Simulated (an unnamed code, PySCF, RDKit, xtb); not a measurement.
# C2H6O3W: which of the isomers drawn lies lowest?

A sample of isomers of C2H6O3W is drawn. Aim: find which of them has the lowest free energy at 298.15 K, then its properties. The sample is small against all isomers, and the most stable one of this formula need not be in it. One structure proposed beforehand is put among the starts (marked given), to see whether the search confirms or beats it.

The funnel: GFN2-xTB relaxations, single points with a density functional, relaxations at PBE0-D4/def2-SVP, harmonic vibrations (at GFN2-xTB), and a last energy at a higher level. All values are calculated.

1 further run of the same task is left out (set aside as unsound or not needed).

## Step 1: Possible bonding patterns

Isomers were drawn by moving bonds and hydrogen atoms under normal valences; this is a sample, not all of them. O–O, O–halogen and N–halogen bonds and N–N–N chains are not drawn. That gives 1 candidate.

| label | SMILES | spin |
| --- | --- | --- |
| c058 | C[O][W]([CH3])(=[O])=[O] | singlet |

Candidates are built by distance geometry, with a force field where one applies, in up to four conformers (letters a to d). 6 more come from a given structure, shaken or with two atoms exchanged.

## Step 2: Search with GFN2-xTB

All 10 starts are relaxed the same way. One of them, c138 (given structure shaken), in full:

start.xyz

```xyz
12
c138
C     -0.389126    -0.810920     2.004846
C      0.970528    -0.084780    -1.999618
O     -0.322529    -0.202042     0.910845
O      1.422522     1.556708    -0.019339
O     -1.667951     1.879452    -0.256937
W      0.272756     0.687866    -0.152840
H     -1.753227    -0.448803     2.059537
H     -0.395887    -1.586093     2.310439
H     -0.218280     0.021368     3.022904
H      0.772605     0.248325    -2.366422
H      0.064379    -0.975398    -2.508872
H      1.232427    -1.414572    -1.958142
```

Run with:

```sh
xtb start.xyz --gfn 2 --opt
```

Standard output, cut to the lines that bear on the results:

```text
* xtb version 6.7.1
[...]
          :  # basis functions                  36          :
[...]
          :  # electrons                        38          :
[...]
          :  Hamiltonian                  GFN2-xTB          :
[...]
          :  net charge                          0          :
          :  unpaired electrons                  0          :
[...]
   *** convergence criteria satisfied after 26 iterations ***
[...]
   *** GEOMETRY OPTIMIZATION CONVERGED AFTER 29 ITERATIONS ***
[...]
   *** convergence criteria satisfied after 3 iterations ***
[...]
         ::                     SUMMARY                     ::
         :::::::::::::::::::::::::::::::::::::::::::::::::::::
         :: total energy             -22.028208632268 Eh    ::
         :: gradient norm              0.000589447581 Eh/a0 ::
         :: HOMO-LUMO gap              4.072058869774 eV    ::
         ::.................................................::
         :: SCC energy               -22.182090133375 Eh    ::
         :: -> isotropic ES            0.007931662720 Eh    ::
         :: -> anisotropic ES          0.005293799885 Eh    ::
         :: -> anisotropic XC          0.002672142064 Eh    ::
         :: -> dispersion             -0.007141151980 Eh    ::
         :: repulsion energy           0.153881501107 Eh    ::
         :: add. restraining           0.000000000000 Eh    ::
         :: total charge              -0.000000000000 e     ::
         :::::::::::::::::::::::::::::::::::::::::::::::::::::
[...]
        19        2.0000           -0.3965338             -10.7902 (HOMO)
        20                         -0.2468884              -6.7182 (LUMO)
[...]
          | TOTAL ENERGY              -22.028208632268 Eh   |
          | GRADIENT NORM               0.000589447581 Eh/α |
          | HOMO-LUMO GAP               4.072058869774 eV   |
           -------------------------------------------------
[...]
```

## Step 3: The minima found

9 of the 10 relaxations converged; the search merged 5 into others by its test of bonds and energy. 4 distinct structures remain:

| label | start | SMILES after | spin | energy (kcal/mol) | note |
| --- | --- | --- | --- | --- | --- |
| c058b | drawn | C[O][W]([CH3])(=[O])=[O] | singlet | 0.0 |  |
| c669 | altered | [CH2][W]([O])([OH])[O][CH3] ‡ | singlet | 35.8 |  |
| c719 | altered | [CH3][C][WH]([O])[O].[OH2] ‡ | singlet | 47.7 | loosely bound |
| c759 | altered | [CH3][W]1([OH])[C][O]1.[OH2] ‡ | singlet | 72.1 | loosely bound |

‡ marks the bonded skeleton alone, with all bonds drawn single: no Lewis structure was assigned that passes a check against the bond lengths.

## Step 4: Single points on the low minima

A choice of the minima (the low ones first, few conformers of a pattern, up to a cap) and the lowest that fell apart get a single point at r2SCAN-D4/def2-SVP on the tight-binding geometry. Some singlets are also tried as triplets at the same geometry (label ending in t). The first, c058b:

input.yaml

```yaml
crystal:
  periodic: [false, false, false]
  atoms:
    - {symbol: C, position_ang: [-2.698602, -0.030087, -0.165385]}
    - {symbol: C, position_ang: [1.506213, 1.388428, -0.284287]}
    - {symbol: O, position_ang: [-1.547960, 0.666914, 0.229626]}
    - {symbol: O, position_ang: [0.308951, 1.073420, 2.510105]}
    - {symbol: O, position_ang: [-0.485260, 3.334184, 0.980252]}
    - {symbol: W, position_ang: [-0.250151, 1.661283, 1.027799]}
    - {symbol: H, position_ang: [-2.586131, -0.374032, -1.202233]}
    - {symbol: H, position_ang: [-3.575174, 0.631051, -0.103329]}
    - {symbol: H, position_ang: [-2.853316, -0.902500, 0.486031]}
    - {symbol: H, position_ang: [1.849974, 0.340551, -0.339077]}
    - {symbol: H, position_ang: [2.379511, 1.970116, 0.059890]}
    - {symbol: H, position_ang: [1.325179, 1.710850, -1.324950]}
basis:
  gaussian:
    orbitals: def2-SVP
hamiltonian:
  xc: {name: r2SCAN}
  dispersion: d4
scf:
  lower_state_search: off
output: {orbitals: {seedname: orbitals}}
```

Run with:

```sh
dft run input.yaml --threads 2 --pin off --max-ram 6090MiB --events-out events.jsonl --progress --plain --runs-dir runs
```

Standard output, cut to the lines that bear on the results:

```text
Warning: RAYON_NUM_THREADS=2 ignored (pool sized by the plan → 2); use --threads N
Functional definition: r2SCAN
  name "r2SCAN"
[...]
1400 factors; their error is unknown
[...]
mean field -10132.74494761 eV, -372.3715086036 hartree, gradient 7.6e-6 eV, S^2 0.000000; 0 other end points of the search recorded, 0 dependent functions left out
reference -10132.74496986 eV, -372.3715094213 hartree; 28, 28 occupied and 104, 104 virtual orbitals, 1400 factors
Total energy: -10132.81004141 eV, -372.3739007567 hartree
Checks for a lower state left out: stability, starts, cluster_reference, orbital_swaps, neighbouring_geometries, increment
```

Wall time 3.9 s (2 threads of Arm Neoverse V1, shared host); peak memory 0.16 GiB.

Relative energies in kcal/mol, each column from its lowest structure that stays in one piece:

| label | SMILES | spin | GFN2-xTB | r2SCAN-D4/def2-SVP |
| --- | --- | --- | --- | --- |
| c058b | C[O][W]([CH3])(=[O])=[O] | singlet | 0.0 | 0.0 |
| c669 | [CH2][W]([O])([OH])[O][CH3] ‡ | singlet | 35.8 | 26.3 |
| c669t | [CH2][W]([O])([OH])[O][CH3] ‡ | triplet | – | 87.7 |
| c719t | [CH3][C][WH]([O])[O].[OH2] ‡ | triplet | – | 94.3 |
| c719 | [CH3][C][WH]([O])[O].[OH2] ‡ | singlet | 47.7 | 103.3 |
| c058bt | C[O][W]([CH3])(=[O])=[O] | triplet | – | 108.5 |
| c759 | [CH3][W]1([OH])[C][O]1.[OH2] ‡ | singlet | 72.1 | 151.7 |

‡ marks the bonded skeleton alone, with all bonds drawn single: no Lewis structure was assigned that passes a check against the bond lengths.

## Step 5: Relaxing the best candidates

3 candidates are relaxed at PBE0-D4/def2-SVP (chosen among the lowest in one piece, with other spins of them). The first, c058b:

input.yaml: that of step 4 with these lines changed.

```diff
@@ -16,9 +16,5 @@
 basis:
-  gaussian:
-    orbitals: def2-SVP
-hamiltonian:
-  xc: {name: r2SCAN}
-  dispersion: d4
-scf:
-  lower_state_search: off
-output: {orbitals: {seedname: orbitals}}
+  gaussian: {orbitals: def2-SVP}
+hamiltonian: {xc: {name: PBE0}, dispersion: d4}
+scf: {lower_state_search: off}
+relax: {f_tol: 0.006}
```

Run with:

```sh
dft run input.yaml --threads 2 --pin off --max-ram 6090MiB --events-out events.jsonl --progress --plain --runs-dir runs
```

Standard output:

```text
Warning: RAYON_NUM_THREADS=2 ignored (pool sized by the plan → 2); use --threads N
The last accepted step is kept in runs//last_step.txt (removed where the run ends without a failure and the disk answers)
Functional definition: PBE0
  name "PBE0"
  parameter a = 0.25
  parameter kappa = 0.804
  parameter beta = 0.06672455060314922
  exchange = (1 - a)*pbe_x(kappa = kappa, mu = beta*pi^2/3) + a*exact_x
  correlation = pbe_c(beta = beta)
these checks for a lower state are left out or cut short: stability, starts, cluster_reference, orbital_swaps, neighbouring_geometries, increment
1424 factors; integrals over basis functions are off by at most 3.5e-4 eV
mean field evaluation 1: about -10107.1319 eV, gradient 9.9e1 eV
mean field evaluation 2: about -9977.3805 eV, gradient 2.7e2 eV
mean field evaluation 4: about -10125.3083 eV, gradient 2.2e1 eV
mean field evaluation 8: about -10126.1914 eV, gradient 6.1e-1 eV
mean field evaluation 16: about -10126.2712 eV, gradient 1.2e-3 eV
mean field -10126.27120517 eV, -372.1336029569 hartree, gradient 2.7e-6 eV, S^2 0.000000; 0 other end points of the search recorded, 0 dependent functions left out
the calculation of the forces begins
reference -10126.27125547 eV, -372.1336048052 hartree; 28, 28 occupied and 104, 104 virtual orbitals, 1424 factors
relax step   1: F+E_penalty+E_count = -10126.49060764 eV  Δ(F+E_penalty+E_count) = +0.000e0 eV  max|allowed force component| = 2.439e0 eV/Å  Δτ_max = 0.0000 Å  (19 SCF iters, accepted)
these checks for a lower state are left out or cut short: stability, starts, cluster_reference, orbital_swaps, neighbouring_geometries, increment
1424 factors; integrals over basis functions are off by at most 3.5e-4 eV
mean field -10126.37639430 eV, -372.1374685860 hartree, gradient 8.9e-6 eV, S^2 0.000000; 0 other end points of the search recorded, 0 dependent functions left out
the calculation of the forces begins
reference -10126.37644531 eV, -372.1374704607 hartree; 28, 28 occupied and 104, 104 virtual orbitals, 1424 factors
relax step   2: F+E_penalty+E_count = -10126.59642086 eV  Δ(F+E_penalty+E_count) = -1.058e-1 eV  max|allowed force component| = 2.261e0 eV/Å  Δτ_max = 0.1929 Å  (27 SCF iters, accepted)
these checks for a lower state are left out or cut short: stability, starts, cluster_reference, orbital_swaps, neighbouring_geometries, increment
1424 factors; integrals over basis functions are off by at most 3.5e-4 eV
mean field evaluation 32: about -10126.3513 eV, gradient 2.1e0 eV
mean field -10126.49105308 eV, -372.1416822185 hartree, gradient 2.6e-6 eV, S^2 0.000000; 0 other end points of the search recorded, 0 dependent functions left out
the calculation of the forces begins
reference -10126.49110388 eV, -372.1416840854 hartree; 28, 28 occupied and 104, 104 virtual orbitals, 1424 factors
relax step   3: F+E_penalty+E_count = -10126.71051655 eV  Δ(F+E_penalty+E_count) = -1.141e-1 eV  max|allowed force component| = 5.966e-1 eV/Å  Δτ_max = 0.0664 Å  (29 SCF iters, accepted)
[... from here on, the SCF cycles and remarks between the steps are left out ...]
relax step   4: F+E_penalty+E_count = -10126.72008291 eV  Δ(F+E_penalty+E_count) = -9.566e-3 eV  max|allowed force component| = 1.119e-1 eV/Å  Δτ_max = 0.0550 Å  (23 SCF iters, accepted)
relax step   5: F+E_penalty+E_count = -10126.72678599 eV  Δ(F+E_penalty+E_count) = -6.703e-3 eV  max|allowed force component| = 1.387e-1 eV/Å  Δτ_max = 0.0362 Å  (23 SCF iters, accepted)
relax step   6: F+E_penalty+E_count = -10126.72981279 eV  Δ(F+E_penalty+E_count) = -3.027e-3 eV  max|allowed force component| = 2.526e-1 eV/Å  Δτ_max = 0.0666 Å  (23 SCF iters, accepted)
relax step   7: F+E_penalty+E_count = -10126.73873096 eV  Δ(F+E_penalty+E_count) = -8.918e-3 eV  max|allowed force component| = 1.188e-1 eV/Å  Δτ_max = 0.0810 Å  (22 SCF iters, accepted)
relax step   8: F+E_penalty+E_count = -10126.74048836 eV  Δ(F+E_penalty+E_count) = -1.757e-3 eV  max|allowed force component| = 1.177e-1 eV/Å  Δτ_max = 0.0484 Å  (22 SCF iters, accepted)
relax step   9: F+E_penalty+E_count = -10126.74116797 eV  Δ(F+E_penalty+E_count) = -6.796e-4 eV  max|allowed force component| = 7.232e-2 eV/Å  Δτ_max = 0.0166 Å  (25 SCF iters, accepted)
relax step  10: F+E_penalty+E_count = -10126.74152366 eV  Δ(F+E_penalty+E_count) = -3.557e-4 eV  max|allowed force component| = 8.810e-3 eV/Å  Δτ_max = 0.0213 Å  (23 SCF iters, accepted)
relax step  11: F+E_penalty+E_count = -10126.74160402 eV  Δ(F+E_penalty+E_count) = -8.036e-5 eV  max|allowed force component| = 3.827e-3 eV/Å  Δτ_max = 0.0129 Å  (25 SCF iters, accepted)
relax step  12: F+E_penalty+E_count = -10126.74166356 eV  Δ(F+E_penalty+E_count) = -5.954e-5 eV  max|allowed force component| = 1.411e-2 eV/Å  Δτ_max = 0.0362 Å  (23 SCF iters, accepted)
relax step  13: F+E_penalty+E_count = -10126.74168464 eV  Δ(F+E_penalty+E_count) = -2.108e-5 eV  max|allowed force component| = 1.071e-2 eV/Å  Δτ_max = 0.0025 Å  (26 SCF iters, accepted)
relax step  14: F+E_penalty+E_count = -10126.74170865 eV  Δ(F+E_penalty+E_count) = -2.401e-5 eV  max|allowed force component| = 6.556e-4 eV/Å  Δτ_max = 0.0048 Å  (25 SCF iters, accepted)
relax step  15: F+E_penalty+E_count = -10126.74171990 eV  Δ(F+E_penalty+E_count) = -1.125e-5 eV  max|allowed force component| = 3.974e-3 eV/Å  Δτ_max = 0.0094 Å  (25 SCF iters, accepted)
these checks for a lower state are left out or cut short: stability, starts, cluster_reference, orbital_swaps, neighbouring_geometries, increment
1424 factors; integrals over basis functions are off by at most 3.5e-4 eV
mean field evaluation 128: about -10126.5212 eV, gradient 1.0e-6 eV
mean field -10126.52124919 eV, -372.1427919049 hartree, gradient 2.1e-6 eV, S^2 0.000000; 0 other end points of the search recorded, 0 dependent functions left out
the calculation of the forces begins
reference -10126.52129960 eV, -372.1427937578 hartree; 28, 28 occupied and 104, 104 virtual orbitals, 1424 factors
relax step  16: F+E_penalty+E_count = -10126.74173048 eV  Δ(F+E_penalty+E_count) = -1.058e-5 eV  max|allowed force component| = 4.821e-3 eV/Å  Δτ_max = 0.0181 Å  (25 SCF iters, accepted)
Total energy: -10126.74178089 eV, -372.1508962958 hartree
Atom 0 at    -2.759259    -0.023390    -0.129182 Å, force     0.000213     0.000705     0.001647 eV/Å
Atom 1 at     1.612576     1.470944    -0.271992 Å, force     0.000439    -0.003349     0.001569 eV/Å
Atom 2 at    -1.475873     0.517780    -0.023825 Å, force    -0.004821    -0.000948     0.000714 eV/Å
Atom 3 at     0.243951     0.935308     2.389453 Å, force     0.000787    -0.000567     0.000816 eV/Å
Atom 4 at    -0.562170     3.183943     0.983319 Å, force    -0.001454    -0.001873     0.000107 eV/Å
Atom 5 at    -0.174983     1.527403     0.844490 Å, force     0.001525     0.003861    -0.001649 eV/Å
Atom 6 at    -2.818968    -0.622614    -1.050837 Å, force    -0.001240     0.000379     0.000743 eV/Å
Atom 7 at    -3.516055     0.776309    -0.178685 Å, force     0.003415    -0.002361    -0.000180 eV/Å
Atom 8 at    -2.978643    -0.676501     0.731099 Å, force     0.001777     0.002627    -0.003200 eV/Å
Atom 9 at     1.962659     0.429704    -0.366423 Å, force     0.000579     0.000815    -0.000330 eV/Å
Atom 10 at     2.398964     2.060852     0.224063 Å, force    -0.000495     0.000353    -0.000147 eV/Å
Atom 11 at     1.441036     1.890441    -1.277038 Å, force    -0.000725     0.000357    -0.000088 eV/Å
Dipole moment:    -0.275038    -0.515529    -0.659043 e Å
Checks for a lower state left out: stability, starts, cluster_reference, orbital_swaps, neighbouring_geometries, increment
```

Run time: 76 s. Hardware: 2 threads of Arm Neoverse V1, shared host; peak memory 0.33 GiB.

Energy change by step (eV): 0.0000, -0.1058, -0.2199, -0.2295, -0.2362, -0.2392, -0.2481, -0.2499, -0.2506, -0.2509, -0.2510, -0.2511, -0.2511, -0.2511, -0.2511, -0.2511.

After the run. Bond lengths: C1–O3 1.397 Å, C2–W6 2.108 Å, O3–W6 1.862 Å, O4–W6 1.707 Å, O5–W6 1.707 Å, C1–H7 1.101 Å, C1–H8 1.102 Å, C1–H9 1.102 Å, C2–H10 1.103 Å, C2–H11 1.101 Å, C2–H12 1.103 Å. Some angles: C1–O3–W6 152.5°, C2–W6–O3 109.3°, C2–W6–O4 105.2°, C2–W6–O5 105.2°, O3–W6–O4 113.9°, O3–W6–O5 113.9°, O4–W6–O5 108.6°, O3–C1–H7 108.9°, O3–C1–H8 110.7°, O3–C1–H9 110.7°.

## Step 6: Ranking at PBE0-D4/def2-SVP

| label | spin | r2SCAN-D4/def2-SVP (kcal/mol) | PBE0-D4/def2-SVP, relaxed (kcal/mol) | time |
| --- | --- | --- | --- | --- |
| c058b | singlet | 0.0 | 0.0 | 76 s |
| c669 | singlet | 26.3 | 25.2 | 1.8 min |
| c669t | triplet | 87.7 | 64.2 | 7 min |

c058b: Bond lengths: C1–O3 1.397 Å, C2–W6 2.108 Å, O3–W6 1.862 Å, O4–W6 1.707 Å, O5–W6 1.707 Å, C1–H7 1.101 Å, C1–H8 1.102 Å, C1–H9 1.102 Å, C2–H10 1.103 Å, C2–H11 1.101 Å, C2–H12 1.103 Å. Some angles: C1–O3–W6 152.5°, C2–W6–O3 109.3°, C2–W6–O4 105.2°, C2–W6–O5 105.2°, O3–W6–O4 113.9°, O3–W6–O5 113.9°, O4–W6–O5 108.6°, O3–C1–H7 108.9°, O3–C1–H8 110.7°, O3–C1–H9 110.7°.

c669: Bond lengths: C1–O3 1.395 Å, C2–W6 1.890 Å, O3–W6 1.877 Å, O4–W6 1.898 Å, O5–W6 1.695 Å, C1–H7 1.102 Å, C1–H8 1.102 Å, C1–H9 1.104 Å, C2–H10 1.095 Å, O4–H11 0.961 Å, C2–H12 1.105 Å. Some angles: C1–O3–W6 143.6°, C2–W6–O3 106.7°, C2–W6–O4 108.6°, C2–W6–O5 103.5°, O3–W6–O4 110.7°, O3–W6–O5 113.2°, O4–W6–O5 113.6°, O3–C1–H7 110.1°, O3–C1–H8 109.6°, O3–C1–H9 111.4°.

c669t: Bond lengths: C1–O3 1.399 Å, C2–W6 2.062 Å, O3–W6 1.898 Å, O4–W6 1.907 Å, O5–W6 1.704 Å, C1–H7 1.104 Å, C1–H8 1.102 Å, C1–H9 1.105 Å, C2–H10 1.100 Å, O4–H11 0.962 Å, C2–H12 1.101 Å. Some angles: C1–O3–W6 137.9°, C2–W6–O3 93.8°, C2–W6–O4 108.6°, C2–W6–O5 102.2°, O3–W6–O4 112.6°, O3–W6–O5 113.1°, O4–W6–O5 122.0°, O3–C1–H7 111.0°, O3–C1–H8 108.9°, O3–C1–H9 112.3°.

## Step 7: Vibrations and thermal terms

The lowest few go on as finalists. In this search the thermal terms come from GFN2-xTB at its own nearest minimum. The first, c058b:

start.xyz

```xyz
12
c058b
C     -2.759259    -0.023390    -0.129182
C      1.612576     1.470944    -0.271992
O     -1.475873     0.517780    -0.023825
O      0.243951     0.935308     2.389453
O     -0.562170     3.183943     0.983319
W     -0.174983     1.527403     0.844490
H     -2.818968    -0.622614    -1.050837
H     -3.516055     0.776309    -0.178685
H     -2.978643    -0.676501     0.731099
H      1.962659     0.429704    -0.366423
H      2.398964     2.060852     0.224063
H      1.441036     1.890441    -1.277038
```

Run with:

```sh
xtb start.xyz --gfn 2 --ohess tight
```

Standard output, cut to the lines that bear on the results:

```text
[...]
         ::                     SUMMARY                     ::
         :::::::::::::::::::::::::::::::::::::::::::::::::::::
         :: total energy             -22.028247629427 Eh    ::
         :: gradient norm              0.000324809935 Eh/a0 ::
         :: HOMO-LUMO gap              4.073972831758 eV    ::
         ::.................................................::
         :: SCC energy               -22.182178320228 Eh    ::
         :: -> isotropic ES            0.008007915685 Eh    ::
         :: -> anisotropic ES          0.005298007840 Eh    ::
         :: -> anisotropic XC          0.002672197842 Eh    ::
         :: -> dispersion             -0.007140739856 Eh    ::
         :: repulsion energy           0.153930690802 Eh    ::
         :: add. restraining           0.000000000000 Eh    ::
         :: total charge              -0.000000000000 e     ::
         :::::::::::::::::::::::::::::::::::::::::::::::::::::
[...]
          | TOTAL ENERGY              -22.028247630127 Eh   |
          | TOTAL ENTHALPY            -21.939289997555 Eh   |
          | TOTAL FREE ENERGY         -21.987044528832 Eh   |
          | GRADIENT NORM               0.000323854457 Eh/α |
[...]
```

## Step 8: Zero-point energy and free-energy terms

As xtb prints them, at 298.15 K, with its own treatment of low modes:

| label | SMILES | spin | lowest mode (cm⁻¹) | zero-point (kcal/mol) | G − E (kcal/mol) |
| --- | --- | --- | --- | --- | --- |
| c058b | C[O][W]([CH3])(=[O])=[O] | singlet | 19 | 49.0 | 25.9 |
| c669 | [CH2][W]([O])([OH])[O][CH3] ‡ | singlet | 38 | 47.2 | 24.3 |
| c669t | [CH2][W]([O])([OH])[O][CH3] ‡ | triplet | 51 | 47.1 | 24.3 |

‡ marks the bonded skeleton alone, with all bonds drawn single: no Lewis structure was assigned that passes a check against the bond lengths.

(Continued in part 2 of 2.)
